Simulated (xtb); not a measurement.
**GFN2-xTB run of C3H3LiO2 (SMILES [Li-]1[O]C=CC=[O+]1)**

Aim: a geometry optimisation of C3H3LiO2. 

Program for the calculation: xtb 6.7.1.

5 further runs of the same task are left out: 5 set aside as unsound or not needed.

**1. Starting point**

C3H3LiO2: 9 atoms, total charge 0, spin state singlet. As SMILES, `[Li-]1[O]C=CC=[O+]1`. Geometry: a GFN2-xTB relaxation, a rough one for these elements and not checked as a minimum. The run starts from this shape.

Bond lengths: Li1–O2 1.732 Å, O2–C3 1.251 Å, C3–C4 1.390 Å, C4–C5 1.391 Å, Li1–O6 1.735 Å, C5–O6 1.251 Å, C3–H7 1.105 Å, C4–H8 1.078 Å, C5–H9 1.105 Å. Some angles: Li1–O2–C3 118.3°, O2–Li1–O6 107.2°, O2–C3–C4 126.8°, C3–C4–C5 122.6°, C4–C5–O6 126.8°, Li1–O6–C5 118.3°, O2–C3–H7 116.6°, C4–C3–H7 116.6°, C3–C4–H8 118.7°, C5–C4–H8 118.7°.

**2. A structure relaxation at GFN2-xTB**

Contents of coord:

```
$coord
      0.098076785868      1.644931002442     -3.709853636082  li
      2.051259913759     -0.729509873151     -2.586732708433  o
      1.743574706147     -1.479050843222     -0.364868320143  c
     -0.034884344261     -0.603068298152      1.359336693227  c
     -1.755045343724      1.297599340736      0.776639642699  c
     -1.951463477117      2.446855180688     -1.279798120642  o
      3.016683196308     -2.996614304864      0.294872864487  h
     -0.083658175537     -1.428803025568      3.221472816433  h
     -3.084543261443      1.847641923830      2.288949665714  h
$end
```

Command:

```
$ xtb --gfn2 --opt vtight -P 1 -- coord | tee out.txt
```

Log:

```text
* xtb version 6.7.1
   ID    Z sym.   atoms
    1    3 li     1
    2    8 o      2, 6
    3    6 c      3-5
    4    1 h      7-9

           -------------------------------------------------
          |                Calculation Setup                |
           -------------------------------------------------

          program call               : xtb --gfn2 --opt vtight -P 1 -- coord
          coordinate file            : coord
          omp threads                :                     1

           -------------------------------------------------
          |                 G F N 2 - x T B                 |
           -------------------------------------------------

      * Hamiltonian:
        H0-scaling (s, p, d)           1.850000    2.230000    2.230000
        zeta-weighting                 0.500000
      * Dispersion:
        s8                             2.700000
        a1                             0.520000
        a2                             5.000000
        s9                             5.000000
      * Repulsion:
        kExp                           1.500000    1.000000
        rExp                           1.000000
      * Coulomb:
        alpha                          2.000000
        third order                    shell-resolved
        anisotropic                    true
        a3                             3.000000
        a5                             4.000000
        cn-shift                       1.200000
        cn-exp                         4.000000
        max-rad                        5.000000

          ...................................................
          :                      SETUP                      :
          :.................................................:
          :  # basis functions                  27          :
          :  # atomic orbitals                  27          :
          :  # shells                           15          :
          :  # electrons                        28          :
          :  max. iterations                   250          :
          :  Hamiltonian                  GFN2-xTB          :
          :  restarted?                      false          :
          :  GBSA solvation                  false          :
          :  PC potential                    false          :
          :  electronic temp.          300.0000000     K    :
          :  accuracy                    1.0000000          :
          :  -> integral cutoff          0.2500000E+02      :
          :  -> integral neglect         0.1000000E-07      :
          :  -> SCF convergence          0.1000000E-05 Eh   :
          :  -> wf. convergence          0.1000000E-03 e    :
          :  Broyden damping             0.4000000          :
          :  net charge                          0          :
          :  unpaired electrons                  0          :
          ...................................................

 iter      E             dE          RMSdq      gap      omega  full diag
   1    -16.5135647 -0.165136E+02  0.700E+00    3.90       0.0  T
   2    -16.5742533 -0.606886E-01  0.358E+00    3.01       1.0  T
   3    -16.5765141 -0.226072E-02  0.183E+00    3.37       1.0  T
[... 7 lines of this table left out ...]
  11    -16.5811981 -0.108023E-08  0.186E-04    3.18     178.8  T

   *** convergence criteria satisfied after 11 iterations ***

         #    Occupation            Energy/Eh            Energy/eV
      -------------------------------------------------------------
         1        2.0000           -0.6873465             -18.7036
       ...           ...                  ...                  ...
         8        2.0000           -0.5177526             -14.0888
         9        2.0000           -0.5108590             -13.9012
        10        2.0000           -0.4960279             -13.4976
[... 8 lines of this table left out ...]
        19                          0.1011605               2.7527
       ...                                ...                  ...
        27                          0.6381182              17.3641
      -------------------------------------------------------------
                  HL-Gap            0.1170328 Eh            3.1846 eV
             Fermi-level           -0.3166154 Eh           -8.6155 eV

 SCC (total)                   0 d,  0 h,  0 min,  0.012 sec
 SCC setup                      ...        0 min,  0.000 sec (  1.222%)
 Dispersion                     ...        0 min,  0.000 sec (  0.782%)
 classical contributions        ...        0 min,  0.000 sec (  0.221%)
 integral evaluation            ...        0 min,  0.002 sec ( 14.550%)
 iterations                     ...        0 min,  0.006 sec ( 48.582%)
 molecular gradient             ...        0 min,  0.004 sec ( 32.464%)
 printout                       ...        0 min,  0.000 sec (  1.947%)

[... 3 lines left out ...]
         :: total energy             -16.401874880507 Eh    ::
[... 39 lines left out ...]
          :   energy convergence         0.1000000E-06 Eh   :
          :   grad. convergence          0.2000000E-03 Eh/α :
[... 26 lines left out ...]
 * total energy  :   -16.4018749 Eh     change       -0.1885745E-09 Eh
[... 16 lines left out ...]
 * total energy  :   -16.4018752 Eh     change       -0.3217564E-06 Eh
[... 16 lines left out ...]
 * total energy  :   -16.4018756 Eh     change       -0.4045793E-06 Eh
[... 16 lines left out ...]
 * total energy  :   -16.4018757 Eh     change       -0.1409735E-06 Eh
[... 16 lines left out ...]
 * total energy  :   -16.4018758 Eh     change       -0.1627308E-07 Eh
[... 4 lines left out ...]
   *** GEOMETRY OPTIMIZATION CONVERGED AFTER 5 ITERATIONS ***
[... 2 lines left out ...]
 total energy gain   :        -0.0000009 Eh       -0.0006 kcal/mol
[... 15 lines left out ...]
 final structure:
[... 38 lines left out ...]
          |                Final Singlepoint                |
[... 18 lines left out ...]
          :  -> SCF convergence          0.1000000E-05 Eh   :
          :  -> wf. convergence          0.1000000E-03 e    :
[... 10 lines left out ...]
   *** convergence criteria satisfied after 3 iterations ***
[... 16 lines left out ...]
 SCC (total)                   0 d,  0 h,  0 min,  0.009 sec
 SCC setup                      ...        0 min,  0.000 sec (  1.187%)
 Dispersion                     ...        0 min,  0.000 sec (  0.642%)
 classical contributions        ...        0 min,  0.000 sec (  0.218%)
 integral evaluation            ...        0 min,  0.002 sec ( 18.208%)
 iterations                     ...        0 min,  0.002 sec ( 24.442%)
 molecular gradient             ...        0 min,  0.005 sec ( 52.276%)
 printout                       ...        0 min,  0.000 sec (  2.642%)

         :::::::::::::::::::::::::::::::::::::::::::::::::::::
         ::                     SUMMARY                     ::
         :::::::::::::::::::::::::::::::::::::::::::::::::::::
         :: total energy             -16.401875764281 Eh    ::
         :: gradient norm              0.000195241529 Eh/a0 ::
         :: HOMO-LUMO gap              3.184926258793 eV    ::
         ::.................................................::
         :: SCC energy               -16.581192934377 Eh    ::
         :: -> isotropic ES            0.076491659968 Eh    ::
         :: -> anisotropic ES          0.006181005557 Eh    ::
         :: -> anisotropic XC          0.002912557489 Eh    ::
         :: -> dispersion             -0.004960758587 Eh    ::
         :: repulsion energy           0.179317170096 Eh    ::
         :: add. restraining           0.000000000000 Eh    ::
         :: total charge              -0.000000000000 e     ::
         :::::::::::::::::::::::::::::::::::::::::::::::::::::

           -------------------------------------------------
          |                Property Printout                |
           -------------------------------------------------

    * Orbital Energies and Occupations

         #    Occupation            Energy/Eh            Energy/eV
      -------------------------------------------------------------
         1        2.0000           -0.6873831             -18.7046
         2        2.0000           -0.6851603             -18.6442
         3        2.0000           -0.6261569             -17.0386
[... 21 lines of this table left out ...]
        25                          0.4516500              12.2900
       ...                                ...                  ...
        27                          0.6382273              17.3670
      -------------------------------------------------------------
                  HL-Gap            0.1170439 Eh            3.1849 eV
             Fermi-level           -0.3166888 Eh           -8.6175 eV

     #   Z          covCN         q      C6AA      α(0)
     1   3 li       2.224     0.615    32.017    17.114
     2   8 o        1.518    -0.453    22.016     6.328
     3   6 c        3.185     0.180    23.747     7.952
[... 5 lines of this table left out ...]
     9   1 h        0.922     0.020     2.740     2.589

 Mol. C6AA /au·bohr⁶  :       1140.884329
 Mol. C8AA /au·bohr⁸  :      32262.381078
 Mol. α(0) /au        :         62.552291

Wiberg/Mayer (AO) data.
largest (>0.10) Wiberg bond orders for each atom

 ---------------------------------------------------------------------------
     #   Z sym  total        # sym  WBO       # sym  WBO       # sym  WBO
 ---------------------------------------------------------------------------
     1   3 li   0.719 --     2 o    0.338     6 o    0.337
     2   8 o    2.116 --     3 c    1.514     1 li   0.338     4 c    0.113
     3   6 c    3.945 --     2 o    1.514     4 c    1.379     7 h    0.935
[... 6 lines of this table left out ...]
     9   1 h    1.000 --     5 c    0.935
 ---------------------------------------------------------------------------

Topologies differ in total number of bonds
Writing topology from bond orders to xtbtopo.mol

molecular dipole:
                 x           y           z       tot (Debye)
 q only:        0.012       0.212      -0.477
   full:        0.013       0.220      -0.495       1.378
molecular quadrupole (traceless):
                xx          xy          yy          xz          yz          zz
 q only:       -4.527       2.671      -1.770       0.855      -4.359       6.296
  q+dip:       -4.883       1.589      -2.177       0.337      -5.048       7.060
   full:       -5.395       3.515      -2.040       1.169      -5.106       7.435

           -------------------------------------------------
          |                Geometry Summary                 |
           -------------------------------------------------

      molecular mass/u    :       77.9948764
   center of mass at/Å    :        0.0105840       0.1821958      -0.4105530
  moments of inertia/u·Å² :        0.6877750E+02   0.1072706E+03   0.1760481E+03
rotational constants/cm⁻¹ :        0.2451039E+00   0.1571506E+00   0.9575585E-01

 * 9 selected distances

     #   Z          #   Z                                           value/Å
     1   3 li       2   8 o                                       1.7330702
     2   8 o        3   6 c                                       1.2512934
     3   6 c        4   6 c                                       1.3906903
     4   6 c        5   6 c                                       1.3907768
     1   3 li       6   8 o                                       1.7335399 (max)
     5   6 c        6   8 o                                       1.2512225
     3   6 c        7   1 h                                       1.1048404
     4   6 c        8   1 h                                       1.0782234 (min)
     5   6 c        9   1 h                                       1.1047636

 * 4 distinct bonds (by element types)

   Z      Z             #   av. dist./Å        max./Å        min./Å
   1 H    6 C           3     1.0959425     1.1048404     1.0782234
   6 C    6 C           2     1.3907335     1.3907768     1.3906903
   3 Li   8 O           2     1.7333051     1.7335399     1.7330702
   6 C    8 O           2     1.2512579     1.2512934     1.2512225

optimized geometry written to: xtbopt.coord

           -------------------------------------------------
          | TOTAL ENERGY              -16.401875764281 Eh   |
          | GRADIENT NORM               0.000195241529 Eh/α |
          | HOMO-LUMO GAP               3.184926258793 eV   |
           -------------------------------------------------

------------------------------------------------------------------------
------------------------------------------------------------------------
 total:
 * wall-time:     0 d,  0 h,  0 min,  0.089 sec
 *  cpu-time:     0 d,  0 h,  0 min,  0.089 sec
 * ratio c/w:     0.997 speedup
 SCF:
 * wall-time:     0 d,  0 h,  0 min,  0.012 sec
 *  cpu-time:     0 d,  0 h,  0 min,  0.012 sec
 * ratio c/w:     1.000 speedup
 ANC optimizer:
 * wall-time:     0 d,  0 h,  0 min,  0.056 sec
 *  cpu-time:     0 d,  0 h,  0 min,  0.056 sec
 * ratio c/w:     0.998 speedup
```

Standard error:

```text
normal termination of xtb
```

Wall time 0.13 s (1 thread of Intel Xeon at 2.50GHz (Skylake/Cascade Lake), shared host).

Steps, from the record of the run:

| step | energy from the first frame kept (eV) |
| --- | --- |
| 0 | 0.0000 |
| 1 | 0.0000 |
| 2 | 0.0000 |
| 3 | 0.0000 |
| 4 | 0.0000 |

After the run. Bond lengths: Li1–O2 1.733 Å, O2–C3 1.251 Å, C3–C4 1.391 Å, C4–C5 1.391 Å, Li1–O6 1.734 Å, C5–O6 1.251 Å, C3–H7 1.105 Å, C4–H8 1.078 Å, C5–H9 1.105 Å. Some angles: Li1–O2–C3 118.2°, O2–Li1–O6 107.3°, O2–C3–C4 126.8°, C3–C4–C5 122.6°, C4–C5–O6 126.8°, Li1–O6–C5 118.2°, O2–C3–H7 116.6°, C4–C3–H7 116.6°, C3–C4–H8 118.7°, C5–C4–H8 118.7°.

**3. What came out**

At GFN2-xTB:

| quantity | value |
| --- | --- |
| total energy at the end | -16.40188 Eh |
| dipole moment | 1.38 D |
| HOMO energy | -10.21 eV |
| LUMO energy | -7.03 eV |
| HOMO–LUMO gap | 3.18 eV |
| dispersion energy | -13.02 kJ/mol |
| mean polarisability (D4 model) | 62.6 bohr³ |

**Reading.** At the final geometry: Bond lengths: Li1–O2 1.733 Å, O2–C3 1.251 Å, C3–C4 1.391 Å, C4–C5 1.391 Å, Li1–O6 1.734 Å, C5–O6 1.251 Å, C3–H7 1.105 Å, C4–H8 1.078 Å, C5–H9 1.105 Å. Some angles: Li1–O2–C3 118.2°, O2–Li1–O6 107.3°, O2–C3–C4 126.8°, C3–C4–C5 122.6°, C4–C5–O6 126.8°, Li1–O6–C5 118.2°, O2–C3–H7 116.6°, C4–C3–H7 116.6°, C3–C4–H8 118.7°, C5–C4–H8 118.7°. The optimisation took 5 steps and changed the energy by -0.000 eV. Mulliken charges run from -0.45 on O2 to +0.62 on Li1.
